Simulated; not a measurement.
# Hf2Te3: a trial structure relaxed, part 3 of 4

Aim: relax Hf2Te3 from this start, Mg3P2 type (Pn-3m, No. 224), and see where it ends.

DFT PBE, scalar-relativistic, plane waves, PAW.

## 4. Full relaxation

The input, input.yaml:

```yaml
crystal:
  lattice:
    - [6.8919952258, 0.0, 0.0]
    - [0.0, 6.8919952258, 0.0]
    - [0.0, 0.0, 6.8919952258]
  atoms:
    - { symbol: Hf, position: [0.25, 0.25, 0.25] }
    - { symbol: Hf, position: [0.25, 0.75, 0.75] }
    - { symbol: Hf, position: [0.75, 0.75, 0.25] }
    - { symbol: Hf, position: [0.75, 0.25, 0.75] }
    - { symbol: Te, position: [0.0, 0.5, 0.5] }
    - { symbol: Te, position: [0.0, 0.5, 0.0] }
    - { symbol: Te, position: [0.5, 0.0, 0.5] }
    - { symbol: Te, position: [0.0, 0.0, 0.5] }
    - { symbol: Te, position: [0.5, 0.0, 0.0] }
    - { symbol: Te, position: [0.5, 0.5, 0.0] }
basis:
  ecutwfc: 420
kpoints:
  mp_grid: { grid: [6, 6, 6] }
hamiltonian:
  xc: pbe
scf:
  occupations: { method: gaussian, width: 0.1 }
output:
  forces: true
  stress: true
  eigenvalues: true
relax:
  adjacent_minimum: "off"
  f_tol: 0.01
  max_steps: 80
  cell: { stress_tol: 0.05 }
```

On the command line:

```console
> dft run input.yaml --threads 1 --pin off --max-ram 2560MiB --backend cpu --events-out ev --progress --plain --runs-dir out
```

Log:

```text
Warning: RAYON_NUM_THREADS=1 ignored (pool sized by the plan → 1); use --threads N
Engine: dft, x86_64-unknown-linux-gnu
Pseudopotentials: kind: paw
Pseudopotential: Hf, paw, valence charge 26, recommended cutoff 420 eV (normal), Hf.paw
Pseudopotential: Te, paw, valence charge 16, recommended cutoff 420 eV (normal), Te.paw
Functional definition: PBE
  parameter kappa = 0.804
  parameter beta = 0.06672455060314922
  exchange = pbe_x(kappa = kappa, mu = beta*pi^2/3)
  correlation = pbe_c(beta = beta)
Crystal: 10 atoms, lattice volume = 327.367 Å³
Basis set: ecut = 420 eV, 6403 PW (Γ), exchange–correlation on 96×96×96 points (8 copies of the dense FFT grid, shifted against one another)
Bands: 120, of which v1, the nominal top of the filled ones, is band 100 counted from 1 (99 counted from 0)
Symmetry: 48 space group operations
Space group: Pn-3m (ITA 224), of the structure as read, at distance tolerance 6.9e-5 Å
k-points: 20 of 216
Non-local potential: Hf, projectors of the file, l = 0: 3, l = 1: 2, l = 2: 2, l = 3: 3
Non-local potential: Te, projectors of the file, l = 0: 2, l = 1: 2, l = 2: 2, l = 3: 2
PAW form: soft (Blöchl's): semilocal exchange-correlation on the pseudo side does not see the compensation charge
PAW one-centre angular grid: Hf, 590 points (default); XC on 64 Gauss nodes
PAW one-centre angular grid: Te, 590 points (default); XC on 64 Gauss nodes
Initial density: superposition of atomic densities (neutral atoms: chi_scale 0, normalization atom), corrected by the library's trained network
Initial wavefunctions: pseudopotential atomic-orbital guess
Functional: x = pbe(κ = 0.804, μ = 0.2195149727645171), c = pbe(β = 0.06672455060314922)
SCF iter   1: F=—  HF=-104765.727605 eV  |F-HF|=—  |Δ(HF+E_count)|=         —  Δρ=5.61e-3  dr2=1.44e-1  ethr=1.77e-3  ⟨swp⟩=6.0  Hψ=8386  notcnv=0
preconditioner: auto → LDOS  [metal: Δε(μ)=0.024 eV  Ē_g=11.224 eV  σ=0.100 eV  W_gap=0.13  n_scr=80 (ndim 8)  ℏωp=21.3 eV  f_vac=0.132  D(μ)=9.84/eV (n_scr^D=80)  β→1.0]
SCF iter   2: F=—  HF=-104765.711884 eV  |F-HF|=—  |Δ(HF+E_count)|=   1.57e-2  Δρ=1.25e-3  dr2=5.38e-3  ethr=7.20e-5  ⟨swp⟩=2.0  Hψ=3307  notcnv=0  defer=48
SCF iter   3: F=—  HF=-104765.713817 eV  |F-HF|=—  |Δ(HF+E_count)|=   1.93e-3  Δρ=4.55e-4  dr2=1.08e-3  ethr=2.69e-6  ⟨swp⟩=3.0  Hψ=5026  notcnv=0  defer=48
SCF iter   4: F=—  HF=-104765.713870 eV  |F-HF|=—  |Δ(HF+E_count)|=   5.26e-5  Δρ=3.18e-4  dr2=3.23e-4  ethr=5.40e-7  ⟨swp⟩=2.0  Hψ=4249  notcnv=0  defer=48
SCF iter   5: F=—  HF=-104765.713497 eV  |F-HF|=—  |Δ(HF+E_count)|=   3.73e-4  Δρ=8.91e-5  dr2=5.17e-5  ethr=1.62e-7  ⟨swp⟩=2.0  Hψ=4257  notcnv=0  defer=48
SCF iter   6: F=—  HF=-104765.713646 eV  |F-HF|=—  |Δ(HF+E_count)|=   1.49e-4  Δρ=3.22e-5  dr2=5.35e-6  ethr=2.58e-8  ⟨swp⟩=2.0  Hψ=4168  notcnv=0  defer=48
SCF iter   7: F=—  HF=-104765.713648 eV  |F-HF|=—  |Δ(HF+E_count)|=   2.73e-6  Δρ=1.19e-5  dr2=9.33e-7  ethr=2.67e-9  ⟨swp⟩=2.0  Hψ=2635  notcnv=0  defer=48
SCF iter   8: F=-104765.713649 eV  HF=-104765.713649 eV  |F-HF|=1.60e-8  |Δ(HF+E_count)|=   1.01e-7  Δρ=2.88e-6  dr2=3.52e-8  ethr=5.00e-11  ⟨swp⟩=8.9  Hψ=11185  notcnv=0
SCF 1 converged in 8 iterations: F = -104765.713649 eV  dr2 = 3.52e-8
relax step   1: F+E_penalty+E_count = -104765.71364858 eV  Δ(F+E_penalty+E_count) = +0.000e0 eV  max|allowed force component| = 5.638e-19 eV/Å  Δτ_max = 0.0000 Å  P = +0.079 GPa  Ω = 327.367 Å³  (8 SCF iters, dr2 threshold 1.00e-7 eV, accepted)
Crystal: 10 atoms, lattice volume = 328.311 Å³
Initial density: handed on by an earlier stage of this run
Initial wavefunctions: those handed on with the density
iter 1 solved again at ethr=3.93e-7 eV; its pass at ethr=3.10e-3 eV (dr2=7.87e-4 eV) is discarded
SCF iter   1: F=—  HF=-104765.713532 eV  |F-HF|=—  |Δ(HF+E_count)|=         —  Δρ=2.93e-4  dr2=7.57e-4  ethr=3.93e-7  ⟨swp⟩=2.0  Hψ=9816  notcnv=0
preconditioner: auto → LDOS  [metal: Δε(μ)=0.023 eV  Ē_g=11.222 eV  σ=0.100 eV  W_gap=0.13  n_scr=80 (ndim 8)  ℏωp=21.3 eV  f_vac=0.127  D(μ)=9.78/eV (n_scr^D=80)  β→1.0]
SCF iter   2: F=—  HF=-104765.713412 eV  |F-HF|=—  |Δ(HF+E_count)|=   1.20e-4  Δρ=1.74e-4  dr2=1.52e-4  ethr=3.79e-7  ⟨swp⟩=2.0  Hψ=2945  notcnv=0
SCF iter   3: F=—  HF=-104765.713382 eV  |F-HF|=—  |Δ(HF+E_count)|=   2.95e-5  Δρ=4.63e-5  dr2=1.61e-5  ethr=7.61e-8  ⟨swp⟩=2.6  Hψ=4655  notcnv=0
SCF iter   4: F=—  HF=-104765.713485 eV  |F-HF|=—  |Δ(HF+E_count)|=   1.03e-4  Δρ=2.21e-5  dr2=1.41e-6  ethr=8.06e-9  ⟨swp⟩=2.0  Hψ=4418  notcnv=0
SCF iter   5: F=—  HF=-104765.713484 eV  |F-HF|=—  |Δ(HF+E_count)|=   1.10e-6  Δρ=6.67e-6  dr2=1.99e-7  ethr=7.06e-10  ⟨swp⟩=2.0  Hψ=4408  notcnv=0
SCF iter   6: F=-104765.713484 eV  HF=-104765.713484 eV  |F-HF|=1.40e-8  |Δ(HF+E_count)|=   6.45e-8  Δρ=1.98e-6  dr2=1.49e-8  ethr=7.78e-12  ⟨swp⟩=4.0  Hψ=9976  notcnv=0
SCF 2 converged in 6 iterations: F = -104765.713484 eV  dr2 = 1.49e-8
relax step   2: F+E_penalty+E_count = -104765.71348391 eV  Δ(F+E_penalty+E_count) = +1.647e-4 eV  max|allowed force component| = 1.498e-18 eV/Å  Δτ_max = 0.0000 Å  P = -0.082 GPa  Ω = 328.311 Å³  energy of the carried Pulay correction = -1.545e-4 eV  (6 SCF iters, dr2 threshold 1.56e-8 eV, rejected (line search))
Crystal: 10 atoms, lattice volume = 327.830 Å³
iter 1 solved again at ethr=1.00e-7 eV; its pass at ethr=3.10e-3 eV (dr2=2.01e-4 eV) is discarded
SCF iter   1: F=—  HF=-104765.713590 eV  |F-HF|=—  |Δ(HF+E_count)|=         —  Δρ=1.48e-4  dr2=1.92e-4  ethr=1.00e-7  ⟨swp⟩=2.0  Hψ=9828  notcnv=0
preconditioner: auto → LDOS  [metal: Δε(μ)=0.020 eV  Ē_g=11.228 eV  σ=0.100 eV  W_gap=0.11  n_scr=80 (ndim 8)  ℏωp=21.3 eV  f_vac=0.127  D(μ)=9.84/eV (n_scr^D=80)  β→1.0]
SCF iter   2: F=—  HF=-104765.713594 eV  |F-HF|=—  |Δ(HF+E_count)|=   3.45e-6  Δρ=8.80e-5  dr2=3.90e-5  ethr=9.61e-8  ⟨swp⟩=2.0  Hψ=2946  notcnv=0
SCF iter   3: F=—  HF=-104765.713551 eV  |F-HF|=—  |Δ(HF+E_count)|=   4.25e-5  Δρ=2.30e-5  dr2=3.92e-6  ethr=1.95e-8  ⟨swp⟩=2.7  Hψ=4835  notcnv=0
SCF iter   4: F=—  HF=-104765.713686 eV  |F-HF|=—  |Δ(HF+E_count)|=   1.35e-4  Δρ=1.09e-5  dr2=3.41e-7  ethr=1.96e-9  ⟨swp⟩=2.0  Hψ=4418  notcnv=0
SCF iter   5: F=—  HF=-104765.713686 eV  |F-HF|=—  |Δ(HF+E_count)|=   2.62e-7  Δρ=3.34e-6  dr2=5.04e-8  ethr=1.71e-10  ⟨swp⟩=2.0  Hψ=4408  notcnv=0
SCF iter   6: F=—  HF=-104765.713686 eV  |F-HF|=—  |Δ(HF+E_count)|=   1.44e-8  Δρ=1.02e-6  dr2=3.94e-9  ethr=2.52e-11  ⟨swp⟩=2.0  Hψ=2941  notcnv=0
SCF iter   7: F=—  HF=-104765.713686 eV  |F-HF|=—  |Δ(HF+E_count)|=   4.51e-9  Δρ=2.25e-7  dr2=1.98e-10  ethr=1.97e-12  ⟨swp⟩=2.0  Hψ=3755  notcnv=0
SCF iter   8: F=-104765.713686 eV  HF=-104765.713686 eV  |F-HF|=0.00e0  |Δ(HF+E_count)|=  3.06e-10  Δρ=5.37e-8  dr2=1.13e-11  ethr=1.00e-12  ⟨swp⟩=4.8  Hψ=7636  notcnv=0
SCF 3 converged in 8 iterations: F = -104765.713686 eV  dr2 = 1.13e-11
relax step   3: F+E_penalty+E_count = -104765.71368608 eV  Δ(F+E_penalty+E_count) = -3.750e-5 eV  max|allowed force component| = 1.399e-18 eV/Å  Δτ_max = 0.0000 Å  P = -0.000 GPa  Ω = 327.830 Å³  energy of the carried Pulay correction = -7.581e-5 eV  (8 SCF iters, accepted)
Initial wavefunctions: pseudopotential atomic-orbital guess (no wavefunctions were taken with the density)
iter 1 solved again at ethr=1.22e-7 eV; its pass at ethr=3.10e-3 eV (dr2=2.44e-4 eV) is discarded
SCF iter   1: F=—  HF=-104765.713526 eV  |F-HF|=—  |Δ(HF+E_count)|=         —  Δρ=1.32e-6  dr2=1.00e-9  ethr=1.22e-7  ⟨swp⟩=4.0  Hψ=15063  notcnv=0
eigensolver tolerance schedule: the retry pair's looser diagonalisation over-reported the residual by 243745.83 of it (diagonalisation noise at an unbounded share of the residual, at the tolerance the schedule requests for it); recorded, not acted on — ethr = c·dr2/N_el stays at c = 1.0e-1
preconditioner: auto → LDOS  [metal: Δε(μ)=0.021 eV  Ē_g=11.227 eV  σ=0.100 eV  W_gap=0.12  n_scr=80 (ndim 8)  ℏωp=21.3 eV  f_vac=0.127  D(μ)=9.82/eV (n_scr^D=80)  β→1.0]
SCF iter   2: F=—  HF=-104765.713760 eV  |F-HF|=—  |Δ(HF+E_count)|=   2.34e-4  Δρ=1.37e-6  dr2=5.18e-9  ethr=1.00e-12  ⟨swp⟩=4.0  Hψ=6848  notcnv=0
SCF iter   3: F=—  HF=-104765.713760 eV  |F-HF|=—  |Δ(HF+E_count)|=   8.15e-9  Δρ=3.68e-7  dr2=2.62e-10  ethr=1.00e-12  ⟨swp⟩=3.0  Hψ=4919  notcnv=0
SCF iter   4: F=-104765.713760 eV  HF=-104765.713760 eV  |F-HF|=2.91e-11  |Δ(HF+E_count)|=  1.16e-10  Δρ=1.05e-7  dr2=5.62e-11  ethr=1.00e-12  ⟨swp⟩=5.8  Hψ=10546  notcnv=0
SCF 4 converged in 4 iterations: F = -104765.713760 eV  dr2 = 5.62e-11
relax step   4: F+E_penalty+E_count = -104765.71376046 eV  Δ(F+E_penalty+E_count) = -7.438e-5 eV  max|allowed force component| = 1.359e-18 eV/Å  Δτ_max = 0.0000 Å  P = -0.000 GPa  Ω = 327.830 Å³  stress off target by 3.44e-4 GPa  SCF on the basis re-selected at this cell (its energy is not comparable with the rows above)  (4 SCF iters)
basis re-selected at this cell: Δ(F+E_penalty+E_count) = -7.438e-5 eV, ΔP = -0.000 GPa vs the last step (what re-selecting the basis moved, of the pressure what is left beyond the Pulay correction that the steps carried, after the strain that the cell walked since its last selection, with what the two solves' SCF thresholds leave and, on support functions, any second-order correction that the steps lacked; it is no measure of the basis error at this ecutwfc). This SCF's stress stands 3.44e-4 GPa from its target on what of the cell is left free (relax.cell.stress_tol is 5.00e-2 GPa) and its largest allowed force component is 1.36e-18 eV/Å (relax.f_tol is 1.00e-2 eV/Å): within both
SCF converged after 4 iterations
Free energy (F): -104765.713760 eV
Harris-Foulkes:  -104765.713760 eV  (|F-HF|=2.91e-11)
Internal energy: -104765.664684 eV  (E = F + TS)
E sigma→0 (E₀):  -104765.689222 eV
Entropy (-TS):   -0.049076 eV (-4.908 meV/atom)
Fermi energy:    11.208688 eV
--- Per-component energies (eV) ---
  E_band       = -2306.916508
  E_kinetic    = 2767.376799
  E_local      = -35894.834118  (includes V_loc(G=0)·N_el)
  E_nonlocal   = -6839.686407
  E_hartree    = 17959.466729
  E_xc         = -1939.146476
  E_vxc        = -1681.131608  (∫ρ·V_xc dr)
  E_paw        = -55680.587137  (= ΣΔE_a)
  E_vpaw       = 3422.427065  (= ΣTr[D̂ρ^β])
  E_aug_tail   = -0.001048  (compensation charges beyond the density's cutoff)
  E_ewald      = -25138.253026
  E_smearing   = -0.049076  (= −TS)
  E_closure    = -0.000000  (closes the sum)
  Σ components = -104765.713760   (vs F -104765.713760, Δ=0.00e0)
--- Forces (eV/Å), atoms counted from 1 ---
  atom   1  Hf    -0.00000000     0.00000000     0.00000000
  atom   2  Hf    -0.00000000    -0.00000000    -0.00000000
  atom   3  Hf     0.00000000    -0.00000000    -0.00000000
  atom   4  Hf     0.00000000    -0.00000000    -0.00000000
  atom   5  Te    -0.00000000     0.00000000    -0.00000000
  atom   6  Te    -0.00000000    -0.00000000    -0.00000000
  atom   7  Te     0.00000000     0.00000000     0.00000000
  atom   8  Te     0.00000000    -0.00000000     0.00000000
  atom   9  Te     0.00000000    -0.00000000     0.00000000
  atom  10  Te    -0.00000000     0.00000000    -0.00000000
  max |Σ_I F_I| component: 2.17e-19 eV/Å
--- Stress (GPa, compression-positive) ---
       -0.000344       0.000000      -0.000000
        0.000000      -0.000344       0.000000
       -0.000000       0.000000      -0.000344
  P = ⅓ Tr σ = -0.0003 GPa (-0.003 kbar)
--- Band table (eV; the first three rows and the last of 20) ---
  k-point 0: bands = ["-52.3755", "-52.3754", "-52.3754", "-52.3754", "-26.0911", "-26.0859", "-26.0859", "-26.0846", "-26.0846", "-26.0846", "-26.0813", "-26.0813", "-26.0813", "-26.0779", "-26.0779", "-26.0779", "-26.0762", "-26.0762", "-26.0754", "-26.0754", "-26.0754", "-26.0721", "-26.0717", "-26.0717", "-26.0717", "-26.0715", "-26.0715", "-26.0715", "-26.0599", "-26.0581", "-26.0581", "-26.0544", "-26.0544", "-26.0513", "-21.0787", "-21.0737", "-21.0737", "-21.0737", "-20.9599", "-20.9599", "-20.9483", "-20.9483", "-20.9483", "-20.9435", "-20.9435", "-20.9435", "-2.3807", "-2.3784", "-2.3784", "-2.3763", "-2.3763", "-2.3763", "-2.3710", "-2.3710", "-2.3710", "-2.3706", "-2.3706", "-2.3706", "-2.3562", "-2.3562", "-2.3514", "-2.3514", "-2.3514", "-2.3497", "-2.3497", "-2.3497", "-2.3124", "-2.2971", "-2.2971", "-2.2971", "-2.2952", "-2.2947", "-2.2947", "-2.2947", "-1.9899", "-0.8680", "-0.8680", "-0.0411", "-0.0411", "0.7515", "4.8026", "4.8026", "4.8026", "6.3323", "6.3323", "6.3323", "7.1964", "7.1964", "7.1964", "8.1371", "8.1371", "8.1371", "9.5065", "9.5065", "9.5065", "9.7406", "10.4439", "10.4439", "10.4439", "11.2223", "11.2223", "11.4555", "11.4555", "11.4555", "11.9431", "11.9431", "11.9431", "12.0201", "12.0201", "12.0201", "12.0405", "13.3722", "13.3722", "13.9290", "14.6546", "14.6546", "14.6546", "14.8200", "14.8200", "14.8200"]
  k-point 1: bands = ["-52.3755", "-52.3754", "-52.3754", "-52.3754", "-26.0903", "-26.0860", "-26.0847", "-26.0842", "-26.0841", "-26.0841", "-26.0816", "-26.0813", "-26.0813", "-26.0778", "-26.0778", "-26.0778", "-26.0763", "-26.0757", "-26.0755", "-26.0755", "-26.0752", "-26.0720", "-26.0720", "-26.0719", "-26.0719", "-26.0718", "-26.0717", "-26.0715", "-26.0603", "-26.0589", "-26.0581", "-26.0556", "-26.0543", "-26.0521", "-21.0783", "-21.0741", "-21.0737", "-21.0737", "-20.9591", "-20.9588", "-20.9491", "-20.9481", "-20.9481", "-20.9446", "-20.9437", "-20.9437", "-2.3805", "-2.3780", "-2.3776", "-2.3767", "-2.3763", "-2.3763", "-2.3715", "-2.3713", "-2.3710", "-2.3710", "-2.3706", "-2.3706", "-2.3561", "-2.3558", "-2.3525", "-2.3513", "-2.3513", "-2.3501", "-2.3498", "-2.3498", "-2.3117", "-2.2987", "-2.2971", "-2.2971", "-2.2951", "-2.2947", "-2.2947", "-2.2947", "-1.9238", "-0.9521", "-0.8242", "-0.1126", "-0.0091", "0.6501", "4.8668", "4.8668", "5.1105", "6.2195", "6.2195", "6.5365", "7.2284", "7.2284", "7.2602", "7.9360", "7.9897", "7.9897", "9.2870", "9.5986", "9.5986", "9.9455", "10.3054", "10.5271", "10.6855", "10.6855", "11.2625", "11.4082", "11.4082", "11.6123", "11.6604", "11.8844", "11.9628", "11.9628", "12.0627", "12.0627", "12.5468", "13.3644", "13.4727", "14.2063", "14.2244", "14.2244", "14.3326", "14.6661", "14.7399", "14.7399"]
  k-point 2: bands = ["-52.3755", "-52.3754", "-52.3754", "-52.3754", "-26.0885", "-26.0864", "-26.0839", "-26.0829", "-26.0829", "-26.0822", "-26.0812", "-26.0812", "-26.0810", "-26.0774", "-26.0774", "-26.0773", "-26.0768", "-26.0761", "-26.0757", "-26.0757", "-26.0727", "-26.0727", "-26.0726", "-26.0726", "-26.0722", "-26.0717", "-26.0716", "-26.0704", "-26.0625", "-26.0621", "-26.0582", "-26.0576", "-26.0543", "-26.0534", "-21.0774", "-21.0750", "-21.0737", "-21.0737", "-20.9570", "-20.9558", "-20.9512", "-20.9476", "-20.9475", "-20.9475", "-20.9443", "-20.9443", "-2.3798", "-2.3776", "-2.3770", "-2.3763", "-2.3763", "-2.3758", "-2.3735", "-2.3722", "-2.3709", "-2.3709", "-2.3707", "-2.3707", "-2.3558", "-2.3545", "-2.3541", "-2.3512", "-2.3511", "-2.3511", "-2.3500", "-2.3500", "-2.3095", "-2.3022", "-2.2972", "-2.2972", "-2.2950", "-2.2948", "-2.2947", "-2.2947", "-1.7385", "-1.1776", "-0.6982", "-0.2923", "0.0852", "0.4392", "5.0339", "5.0339", "5.8923", "5.9625", "5.9625", "7.0960", "7.2988", "7.2988", "7.4753", "7.4929", "7.7397", "7.7397", "8.6832", "8.9834", "9.8041", "9.8041", "10.4406", "10.7647", "11.0296", "11.0296", "11.2589", "11.3771", "11.3852", "11.3852", "11.4734", "11.7336", "12.0245", "12.0245", "12.1582", "12.1582", "13.0891", "13.3679", "13.4945", "13.7510", "13.7871", "13.7871", "14.4336", "14.5163", "14.5163", "15.0875"]
  k-point 19: bands = ["-52.3754", "-52.3754", "-52.3754", "-52.3754", "-26.0800", "-26.0800", "-26.0790", "-26.0790", "-26.0790", "-26.0772", "-26.0767", "-26.0767", "-26.0766", "-26.0766", "-26.0766", "-26.0766", "-26.0758", "-26.0758", "-26.0758", "-26.0755", "-26.0755", "-26.0755", "-26.0714", "-26.0714", "-26.0714", "-26.0714", "-26.0714", "-26.0714", "-26.0658", "-26.0658", "-26.0658", "-26.0658", "-26.0658", "-26.0658", "-21.0783", "-21.0739", "-21.0739", "-21.0739", "-20.9576", "-20.9576", "-20.9576", "-20.9445", "-20.9445", "-20.9444", "-20.9444", "-20.9444", "-2.3800", "-2.3800", "-2.3800", "-2.3773", "-2.3734", "-2.3734", "-2.3734", "-2.3707", "-2.3707", "-2.3707", "-2.3703", "-2.3703", "-2.3541", "-2.3541", "-2.3541", "-2.3516", "-2.3516", "-2.3498", "-2.3498", "-2.3498", "-2.3033", "-2.3033", "-2.3033", "-2.2965", "-2.2952", "-2.2952", "-2.2952", "-2.2934", "-0.8972", "-0.8972", "-0.8972", "-0.5055", "-0.5055", "-0.5055", "5.7275", "6.8769", "6.9681", "6.9681", "6.9681", "7.1462", "7.1462", "7.1462", "7.3242", "7.3242", "8.2385", "8.2385", "8.2385", "8.3916", "8.3916", "8.3916", "8.6283", "8.6283", "10.8901", "10.8901", "10.8901", "10.9484", "11.4084", "11.4084", "11.5546", "11.5546", "11.5546", "12.0564", "12.0564", "12.0564", "13.3317", "13.3317", "13.3317", "14.0053", "14.0053", "14.0053", "15.3064", "15.3073", "15.3073", "15.3073"]
--- Relaxed structure (3 steps of the walk, 2 accepted, 1 SCFs on fresh bases) ---
  F+E_penalty+E_count = -104765.71376046 eV   max|allowed force component| = 1.359e-18 eV/Å   (the final SCF, on the basis selected at the relaxed cell)
  cell:  # Å, volume = 327.8298 Å³
    - [6.895241382139043, 0.0, -3.209883240645393e-35]
    - [9.62964972193618e-35, 6.895241382139043, 3.209883240645393e-35]
    - [-3.209883240645393e-35, 3.209883240645393e-35, 6.895241382139043]
  atoms:
    - { symbol: Hf, position: [0.25, 0.25, 0.25] }
    - { symbol: Hf, position: [0.25, 0.7500000000000001, 0.7500000000000001] }
    - { symbol: Hf, position: [0.7500000000000001, 0.7500000000000001, 0.25] }
    - { symbol: Hf, position: [0.7500000000000001, 0.25, 0.7500000000000001] }
    - { symbol: Te, position: [-7.299940955683727e-38, 0.5, 0.5] }
    - { symbol: Te, position: [-6.551753860848816e-37, 0.5, 2.0949238655376384e-36] }
    - { symbol: Te, position: [0.5, -4.560188972393996e-37, 0.5] }
    - { symbol: Te, position: [5.091765669712084e-37, 7.811050528826968e-37, 0.5] }
    - { symbol: Te, position: [0.5, -8.926508796354337e-37, -1.3981319936306343e-36] }
    - { symbol: Te, position: [0.5, 0.5, -8.159560171025885e-37] }
```

It took 5.8 min on 1 thread of an x86-64 CPU, shared host; peak memory 0.94 GiB.

Relaxation path:

| step | energy from step 1 (eV/cell) | largest force component (eV/Å) | pressure (GPa) | volume (Å³) |
| --- | --- | --- | --- | --- |
| 1 | 0.0000 | 0.0000 | 0.08 | 327.37 |
| 2 | 0.0002 | 0.0000 | -0.08 | 328.31 |
| 3 | 0.0000 | 0.0000 | 0.00 | 327.83 |
| 4 | -0.0001 | 0.0000 | 0.00 | 327.83 |

Step 1 is the start. Step 4 repeats the geometry before it on a plane-wave basis chosen anew for that cell, so its energy need not be comparable with the rows above. Step 2 was tried and not accepted.

|  | before | after | change |
| --- | --- | --- | --- |
| a (Å) | 6.892 | 6.895 | 0.0 % |
| b (Å) | 6.892 | 6.895 | 0.0 % |
| c (Å) | 6.892 | 6.895 | 0.0 % |
| volume (Å³/atom) | 32.74 | 32.78 | +0.1 % |
| shortest distance (Å) | 2.984 | 2.986 | 0.0 % |
| space group (0.01 Å) | Pn-3m | Pn-3m | same |

The run keeps the 48 symmetry operations of the start, so it could not have lowered the symmetry.

[end of part 3 of 4]
